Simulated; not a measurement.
# Ru2Rh: one candidate structure, part 3 of 3

Aim: relax Ru2Rh from this start, AlB2 type (P6/mmm, No. 191), and see where it ends.

DFT PBE, scalar-relativistic, plane waves, PAW. The steps go on from the part before.

## 4. Full relaxation

Contents of input.yaml:

```yaml
crystal:
  lattice:
    - [4.2922460918, 0.0, 0.0]
    - [-2.1461230459, 3.7171941548, 0.0]
    - [0.0, 0.0, 2.6826428555]
  atoms:
    - { symbol: Ru, position: [0.3333333333, 0.6666666667, 0.5] }
    - { symbol: Ru, position: [0.6666666667, 0.3333333333, 0.5] }
    - { symbol: Rh, position: [0.0, 0.0, 0.0] }
basis:
  ecutwfc: 420
kpoints:
  mp_grid: { grid: [12, 12, 18] }
hamiltonian:
  xc: pbe
scf:
  occupations: { method: gaussian, width: 0.1 }
output:
  forces: true
  stress: true
  eigenvalues: true
relax:
  adjacent_minimum: "off"
  f_tol: 0.01
  max_steps: 80
  cell: { stress_tol: 0.05 }
```

Started as:

```
dft run input.yaml --threads 1 --pin off --max-ram 2560MiB --backend cpu --events-out ev --progress --plain --runs-dir out
```

The log of the run:

```text
Warning: RAYON_NUM_THREADS=1 ignored (pool sized by the plan → 1); use --threads N
Engine: dft, aarch64-unknown-linux-gnu
Pseudopotentials: kind: paw
Pseudopotential: Ru, paw, valence charge 16, recommended cutoff 420 eV (normal), Ru.paw
Pseudopotential: Rh, paw, valence charge 17, recommended cutoff 420 eV (normal), Rh.paw
Functional definition: PBE
  parameter kappa = 0.804
  parameter beta = 0.06672455060314922
  exchange = pbe_x(kappa = kappa, mu = beta*pi^2/3)
  correlation = pbe_c(beta = beta)
Crystal: 3 atoms, lattice volume = 42.802 Å³
Basis set: ecut = 420 eV, 843 PW (Γ), exchange–correlation on 60×60×36 points (8 copies of the dense FFT grid, shifted against one another)
Bands: 30, of which v1, the nominal top of the filled ones, is band 25 counted from 1 (24 counted from 0)
Symmetry: 24 space group operations
Space group: P6/mmm (ITA 191), of the structure as read, at distance tolerance 3.5e-5 Å
k-points: 190 of 2592
Non-local potential: Ru, projectors of the file, l = 0: 3, l = 1: 2, l = 2: 2, l = 3: 1
Non-local potential: Rh, projectors of the file, l = 0: 3, l = 1: 2, l = 2: 2, l = 3: 1
PAW form: soft (Blöchl's): semilocal exchange-correlation on the pseudo side does not see the compensation charge
PAW one-centre angular grid: Ru, 590 points (default); XC on 64 Gauss nodes
PAW one-centre angular grid: Rh, 590 points (default); XC on 64 Gauss nodes
Initial density: superposition of atomic densities (neutral atoms: chi_scale 0, normalization atom), corrected by the library's trained network
Initial wavefunctions: pseudopotential atomic-orbital guess
Functional: x = pbe(κ = 0.804, μ = 0.2195149727645171), c = pbe(β = 0.06672455060314922)
SCF iter   1: F=—  HF=-18159.483626 eV  |F-HF|=—  |Δ(HF+E_count)|=         —  Δρ=9.61e-3  dr2=6.48e-2  ethr=1.77e-3  ⟨swp⟩=4.5  Hψ=19118  notcnv=0
preconditioner: auto → none  [metal: Δε(μ)=0.005 eV  Ē_g=5.443 eV  σ=0.100 eV  W_gap=0.03  n_scr=8 (ndim 8)  ℏωp=28.4 eV  f_vac=0.000  D(μ)=4.16/eV (n_scr^D=56)  sad-step TF]
SCF iter   2: F=—  HF=-18159.487056 eV  |F-HF|=—  |Δ(HF+E_count)|=   3.43e-3  Δρ=7.54e-3  dr2=4.73e-2  ethr=1.32e-4  ⟨swp⟩=1.0  Hψ=7220  notcnv=0
SCF iter   3: F=—  HF=-18159.484863 eV  |F-HF|=—  |Δ(HF+E_count)|=   2.19e-3  Δρ=1.65e-3  dr2=1.25e-3  ethr=9.65e-5  ⟨swp⟩=1.0  Hψ=5625  notcnv=0
SCF iter   4: F=—  HF=-18159.484822 eV  |F-HF|=—  |Δ(HF+E_count)|=   4.13e-5  Δρ=5.94e-4  dr2=9.93e-5  ethr=2.55e-6  ⟨swp⟩=2.1  Hψ=8150  notcnv=0
SCF iter   5: F=—  HF=-18159.484793 eV  |F-HF|=—  |Δ(HF+E_count)|=   2.91e-5  Δρ=9.20e-5  dr2=2.90e-6  ethr=2.03e-7  ⟨swp⟩=2.0  Hψ=9887  notcnv=0
SCF iter   6: F=-18159.484793 eV  HF=-18159.484793 eV  |F-HF|=3.58e-8  |Δ(HF+E_count)|=   7.67e-8  Δρ=1.80e-5  dr2=6.35e-8  ethr=2.04e-10  ⟨swp⟩=4.4  Hψ=26270  notcnv=0
SCF 1 converged in 6 iterations: F = -18159.484793 eV  dr2 = 6.35e-8
relax step   1: F+E_penalty+E_count = -18159.48479283 eV  Δ(F+E_penalty+E_count) = +0.000e0 eV  max|allowed force component| = 8.018e-17 eV/Å  Δτ_max = 0.0000 Å  P = -0.547 GPa  Ω = 42.802 Å³  (6 SCF iters, dr2 threshold 1.00e-7 eV, accepted)
Crystal: 3 atoms, lattice volume = 42.607 Å³
Initial density: handed on by an earlier stage of this run
Initial wavefunctions: those handed on with the density
iter 1 solved again at ethr=5.37e-7 eV; its pass at ethr=3.10e-3 eV (dr2=2.63e-4 eV) is discarded
SCF iter   1: F=—  HF=-18159.484960 eV  |F-HF|=—  |Δ(HF+E_count)|=         —  Δρ=6.73e-4  dr2=2.57e-4  ethr=5.37e-7  ⟨swp⟩=2.1  Hψ=25306  notcnv=0
preconditioner: auto → none  [metal: Δε(μ)=0.008 eV  Ē_g=5.478 eV  σ=0.100 eV  W_gap=0.05  n_scr=8 (ndim 8)  ℏωp=28.4 eV  f_vac=0.000  D(μ)=4.22/eV (n_scr^D=56)]
SCF iter   2: F=—  HF=-18159.484916 eV  |F-HF|=—  |Δ(HF+E_count)|=   4.40e-5  Δρ=2.27e-4  dr2=2.46e-5  ethr=5.24e-7  ⟨swp⟩=1.0  Hψ=5700  notcnv=0
SCF iter   3: F=—  HF=-18159.484914 eV  |F-HF|=—  |Δ(HF+E_count)|=   2.05e-6  Δρ=8.10e-5  dr2=3.62e-6  ethr=5.03e-8  ⟨swp⟩=2.1  Hψ=9501  notcnv=0
iter 4 did not close the SCF: its close was put off for the readings that it lacked (scf_convergence_deferred on its scf_iter line)
SCF iter   4: F=-18159.484914 eV  HF=-18159.484914 eV  |F-HF|=1.13e-8  |Δ(HF+E_count)|=   3.58e-7  Δρ=1.23e-5  dr2=3.48e-8  ethr=7.40e-9  ⟨swp⟩=2.3  Hψ=8024  notcnv=0
iter 5 did not close the SCF: its close was put off for the readings that it lacked (scf_convergence_deferred on its scf_iter line)
SCF iter   5: F=-18159.484914 eV  HF=-18159.484914 eV  |F-HF|=7.64e-11  |Δ(HF+E_count)|=   3.08e-9  Δρ=3.55e-6  dr2=1.36e-9  ethr=7.10e-11  ⟨swp⟩=1.9  Hψ=6965  notcnv=0
SCF iter   6: F=-18159.484914 eV  HF=-18159.484914 eV  |F-HF|=2.18e-11  |Δ(HF+E_count)|=  3.06e-10  Δρ=4.41e-7  dr2=4.38e-11  ethr=2.77e-12  ⟨swp⟩=1.3  Hψ=14859  notcnv=0
SCF 2 converged in 6 iterations: F = -18159.484914 eV  dr2 = 4.38e-11
relax step   2: F+E_penalty+E_count = -18159.48491370 eV  Δ(F+E_penalty+E_count) = -1.209e-4 eV  max|allowed force component| = 1.203e-16 eV/Å  Δτ_max = 0.0000 Å  P = +0.643 GPa  Ω = 42.607 Å³  energy of the carried Pulay correction = +9.791e-5 eV  (6 SCF iters, dr2 threshold 3.00e-7 eV, accepted)
Crystal: 3 atoms, lattice volume = 42.708 Å³
iter 1 solved again at ethr=1.36e-7 eV; its pass at ethr=3.10e-3 eV (dr2=6.67e-5 eV) is discarded
SCF iter   1: F=—  HF=-18159.485112 eV  |F-HF|=—  |Δ(HF+E_count)|=         —  Δρ=3.33e-4  dr2=6.84e-5  ethr=1.36e-7  ⟨swp⟩=2.1  Hψ=24921  notcnv=0
preconditioner: auto → none  [metal: Δε(μ)=0.002 eV  Ē_g=5.464 eV  σ=0.100 eV  W_gap=0.01  n_scr=8 (ndim 8)  ℏωp=28.4 eV  f_vac=0.000  D(μ)=4.24/eV (n_scr^D=56)]
SCF iter   2: F=—  HF=-18159.485082 eV  |F-HF|=—  |Δ(HF+E_count)|=   3.04e-5  Δρ=1.13e-4  dr2=6.82e-6  ethr=1.36e-7  ⟨swp⟩=1.0  Hψ=5700  notcnv=0
SCF iter   3: F=—  HF=-18159.485081 eV  |F-HF|=—  |Δ(HF+E_count)|=   4.96e-7  Δρ=4.02e-5  dr2=9.35e-7  ethr=1.39e-8  ⟨swp⟩=1.3  Hψ=6776  notcnv=0
iter 4 did not close the SCF: its close was put off for the readings that it lacked (scf_convergence_deferred on its scf_iter line)
SCF iter   4: F=-18159.485081 eV  HF=-18159.485081 eV  |F-HF|=4.89e-9  |Δ(HF+E_count)|=   9.61e-8  Δρ=7.13e-6  dr2=1.10e-8  ethr=1.91e-9  ⟨swp⟩=2.1  Hψ=8185  notcnv=0
iter 5 did not close the SCF: its close was put off for the readings that it lacked (scf_convergence_deferred on its scf_iter line)
SCF iter   5: F=-18159.485081 eV  HF=-18159.485081 eV  |F-HF|=7.28e-12  |Δ(HF+E_count)|=   2.63e-9  Δρ=1.84e-6  dr2=3.36e-10  ethr=2.25e-11  ⟨swp⟩=2.1  Hψ=10119  notcnv=0
SCF iter   6: F=-18159.485081 eV  HF=-18159.485081 eV  |F-HF|=2.55e-11  |Δ(HF+E_count)|=  5.46e-11  Δρ=2.61e-7  dr2=3.16e-11  ethr=1.00e-12  ⟨swp⟩=1.0  Hψ=14481  notcnv=0
SCF 3 converged in 6 iterations: F = -18159.485081 eV  dr2 = 3.16e-11
relax step   3: F+E_penalty+E_count = -18159.48508095 eV  Δ(F+E_penalty+E_count) = -1.672e-4 eV  max|allowed force component| = 1.018e-16 eV/Å  Δτ_max = 0.0000 Å  P = +0.016 GPa  Ω = 42.708 Å³  energy of the carried Pulay correction = +4.668e-5 eV  (6 SCF iters, dr2 threshold 3.00e-7 eV, accepted)
Initial wavefunctions: pseudopotential atomic-orbital guess (no wavefunctions were taken with the density)
iter 1 solved again at ethr=4.24e-8 eV; its pass at ethr=3.10e-3 eV (dr2=2.08e-5 eV) is discarded
SCF iter   1: F=—  HF=-18159.485064 eV  |F-HF|=—  |Δ(HF+E_count)|=         —  Δρ=6.89e-6  dr2=3.57e-9  ethr=4.24e-8  ⟨swp⟩=3.0  Hψ=36624  notcnv=0
SCF iter   2: F=—  HF=-18159.485040 eV  |F-HF|=—  |Δ(HF+E_count)|=   2.43e-5  Δρ=2.86e-6  dr2=5.79e-10  ethr=7.29e-12  ⟨swp⟩=3.1  Hψ=12734  notcnv=0
SCF iter   3: F=—  HF=-18159.485040 eV  |F-HF|=—  |Δ(HF+E_count)|=  3.38e-10  Δρ=1.09e-6  dr2=6.47e-11  ethr=1.18e-12  ⟨swp⟩=2.5  Hψ=10328  notcnv=0
iter 4 did not close the SCF: its close was put off for the readings that it lacked (scf_convergence_deferred on its scf_iter line)
SCF iter   4: F=-18159.485040 eV  HF=-18159.485040 eV  |F-HF|=0.00e0  |Δ(HF+E_count)|=  9.09e-11  Δρ=1.60e-7  dr2=3.12e-12  ethr=1.00e-12  ⟨swp⟩=1.0  Hψ=5700  notcnv=0
iter 5 did not close the SCF: its close was put off for the readings that it lacked (scf_convergence_deferred on its scf_iter line)
SCF iter   5: F=-18159.485040 eV  HF=-18159.485040 eV  |F-HF|=3.64e-12  |Δ(HF+E_count)|=  1.09e-11  Δρ=3.25e-8  dr2=1.16e-13  ethr=1.00e-12  ⟨swp⟩=1.0  Hψ=5700  notcnv=0
iter 6 did not close the SCF: its close was put off for the readings that it lacked (scf_convergence_deferred on its scf_iter line)
SCF iter   6: F=-18159.485040 eV  HF=-18159.485040 eV  |F-HF|=3.64e-12  |Δ(HF+E_count)|=  3.64e-12  Δρ=7.48e-9  dr2=1.67e-14  ethr=1.00e-12  ⟨swp⟩=1.0  Hψ=5700  notcnv=0
iter 7 did not close the SCF: its close was put off for the readings that it lacked (scf_convergence_deferred on its scf_iter line)
SCF iter   7: F=-18159.485040 eV  HF=-18159.485040 eV  |F-HF|=0.00e0  |Δ(HF+E_count)|=    0.00e0  Δρ=2.06e-9  dr2=5.82e-16  ethr=1.00e-12  ⟨swp⟩=1.0  Hψ=5700  notcnv=0
SCF iter   8: F=-18159.485040 eV  HF=-18159.485040 eV  |F-HF|=3.64e-12  |Δ(HF+E_count)|=    0.00e0  Δρ=5.51e-10  dr2=4.60e-17  ethr=1.00e-12  ⟨swp⟩=2.0  Hψ=16402  notcnv=0
SCF 4 converged in 8 iterations: F = -18159.485040 eV  dr2 = 4.60e-17
relax step   4: F+E_penalty+E_count = -18159.48504016 eV  Δ(F+E_penalty+E_count) = +4.079e-5 eV  max|allowed force component| = 7.093e-17 eV/Å  Δτ_max = 0.0000 Å  P = +0.016 GPa  Ω = 42.708 Å³  stress off target by 3.53e-2 GPa  SCF on the basis re-selected at this cell (its energy is not comparable with the rows above)  (8 SCF iters)
basis re-selected at this cell: Δ(F+E_penalty+E_count) = +4.079e-5 eV, ΔP = +0.001 GPa vs the last step (what re-selecting the basis moved, of the pressure what is left beyond the Pulay correction that the steps carried, after the strain that the cell walked since its last selection, with what the two solves' SCF thresholds leave and, on support functions, any second-order correction that the steps lacked; it is no measure of the basis error at this ecutwfc). This SCF's stress stands 3.53e-2 GPa from its target on what of the cell is left free (relax.cell.stress_tol is 5.00e-2 GPa) and its largest allowed force component is 7.09e-17 eV/Å (relax.f_tol is 1.00e-2 eV/Å): within both
SCF converged after 8 iterations
Free energy (F): -18159.485040 eV
Harris-Foulkes:  -18159.485040 eV  (|F-HF|=3.64e-12)
Internal energy: -18159.463859 eV  (E = F + TS)
E sigma→0 (E₀):  -18159.474450 eV
Entropy (-TS):   -0.021181 eV (-7.060 meV/atom)
Fermi energy:    22.110495 eV
--- Per-component energies (eV) ---
  E_band       = -241.472602
  E_kinetic    = 1600.765132
  E_local      = -4252.199847  (includes V_loc(G=0)·N_el)
  E_nonlocal   = 1042.104704
  E_hartree    = 1419.363741
  E_xc         = -602.020832
  E_vxc        = -755.680898  (∫ρ·V_xc dr)
  E_paw        = -10508.878073  (= ΣΔE_a)
  E_vpaw       = -715.189740  (= ΣTr[D̂ρ^β])
  E_aug_tail   = 0.000565  (compensation charges beyond the density's cutoff)
  E_ewald      = -6858.599248
  E_smearing   = -0.021181  (= −TS)
  E_closure    = -0.000000  (closes the sum)
  Σ components = -18159.485040   (vs F -18159.485040, Δ=0.00e0)
--- Forces (eV/Å), atoms counted from 1 ---
  atom   1  Ru     0.00000000     0.00000000     0.00000000
  atom   2  Ru    -0.00000000    -0.00000000     0.00000000
  atom   3  Rh     0.00000000    -0.00000000     0.00000000
  max |Σ_I F_I| component: 9.25e-18 eV/Å
--- Stress (GPa, compression-positive) ---
        0.035282      -0.000000       0.000000
       -0.000000       0.035282       0.000000
        0.000000       0.000000      -0.021142
  P = ⅓ Tr σ = 0.0165 GPa (0.165 kbar)
--- Band table (eV; the first three rows and the last of 190) ---
  k-point 0: bands = ["-56.6730", "-51.0462", "-50.8220", "-24.5522", "-24.5522", "-24.3741", "-21.3529", "-21.3529", "-20.6608", "-20.5787", "-20.5787", "-20.4949", "14.2443", "16.2866", "18.6241", "18.6241", "18.8297", "18.8297", "18.8647", "19.0773", "19.8942", "19.8942", "20.4201", "20.4201", "20.8267", "20.8267", "23.4263", "23.4263", "30.7810", "30.7810"]
  k-point 1: bands = ["-56.6718", "-51.0444", "-50.8203", "-24.5506", "-24.5506", "-24.3864", "-21.3508", "-21.3508", "-20.6789", "-20.5775", "-20.5775", "-20.5112", "14.3282", "16.3706", "18.5261", "18.5261", "18.7333", "18.7333", "18.9871", "19.1556", "19.8730", "19.8730", "20.4687", "20.4687", "20.9083", "20.9083", "23.3739", "23.3739", "30.8654", "30.8654"]
  k-point 2: bands = ["-56.6683", "-51.0391", "-50.8153", "-24.5462", "-24.5462", "-24.4218", "-21.3449", "-21.3449", "-20.7309", "-20.5743", "-20.5743", "-20.5581", "14.5723", "16.6137", "18.2589", "18.2589", "18.4879", "18.4879", "19.3488", "19.3914", "19.8486", "19.8486", "20.5699", "20.5699", "21.0962", "21.0962", "23.2396", "23.2396", "31.1019", "31.1019"]
  k-point 189: bands = ["-56.6328", "-50.8760", "-50.8760", "-24.7839", "-24.5071", "-24.5071", "-21.3639", "-21.1268", "-21.1268", "-20.9149", "-20.9149", "-20.4405", "15.9788", "17.4873", "17.4873", "17.5385", "18.1549", "18.1549", "19.2603", "19.2603", "19.7136", "19.7136", "21.3136", "22.3789", "23.8829", "23.9643", "23.9643", "24.7312", "27.6844", "27.6844"]
--- Relaxed structure (3 steps of the walk, 3 accepted, 1 SCFs on fresh bases) ---
  F+E_penalty+E_count = -18159.48504016 eV   max|allowed force component| = 7.093e-17 eV/Å   (the final SCF, on the basis selected at the relaxed cell)
  cell:  # Å, volume = 42.7078 Å³
    - [4.291384352788186, -4.7264404374000666e-34, 0.0]
    - [-2.145692176394093, 3.71644786691761, 0.0]
    - [0.0, 0.0, 2.6778198033619285]
  atoms:
    - { symbol: Ru, position: [0.33333333333333337, 0.6666666666666667, 0.5] }
    - { symbol: Ru, position: [0.6666666666666667, 0.33333333333333337, 0.5] }
    - { symbol: Rh, position: [-8.747367225371662e-37, 8.45533093577109e-36, 0.0] }
```

Wall time 48 s (1 thread of Arm Neoverse V2, shared host); peak memory 0.47 GiB.

Relaxation path:

| step | E - E(step 1) (eV/cell) | largest force component (eV/Å) | pressure (GPa) | volume (Å³) |
| --- | --- | --- | --- | --- |
| 1 | 0.0000 | 0.0000 | -0.55 | 42.80 |
| 2 | -0.0001 | 0.0000 | 0.64 | 42.61 |
| 3 | -0.0003 | 0.0000 | 0.02 | 42.71 |
| 4 | -0.0002 | 0.0000 | 0.02 | 42.71 |

Step 1 is the start. Step 4 repeats the geometry before it on a plane-wave basis chosen anew for that cell, so its energy need not be comparable with the rows above.

|  | before | after | change |
| --- | --- | --- | --- |
| a (Å) | 4.292 | 4.291 | 0.0 % |
| b (Å) | 4.292 | 4.291 | 0.0 % |
| c (Å) | 2.683 | 2.678 | -0.2 % |
| volume (Å³/atom) | 14.27 | 14.24 | -0.2 % |
| shortest distance (Å) | 2.478 | 2.478 | 0.0 % |
| space group (0.01 Å) | P6/mmm | P6/mmm | same |

The run keeps the 24 symmetry operations of the start, so it could not have lowered the symmetry.

## 5. Results

The summary covers parts 1 to 3. Changes of volume or cell count from the first structure of part 1.

Formation energies count from the elements, computed with the same settings in runs not shown here.

```
                          quantity                                                                       value
                              cell  a = 4.291 Å, b = 4.291 Å, c = 2.678 Å, α = 90.00°, β = 90.00°, γ = 120.00°
                       space group                                                            P6/mmm (No. 191)
                            volume                                                               14.24 Å³/atom
                   gap on the mesh                                                                none (metal)
formation energy from the elements                                                              +0.265 eV/atom
```

What this shows: The space group stayed P6/mmm, and from the first guess the volume went from 12.12 to 14.24 Å³/atom. The formation energy of +0.26 eV/atom is positive, so the elements lie lower than this structure; another structure of the compound can lie lower.
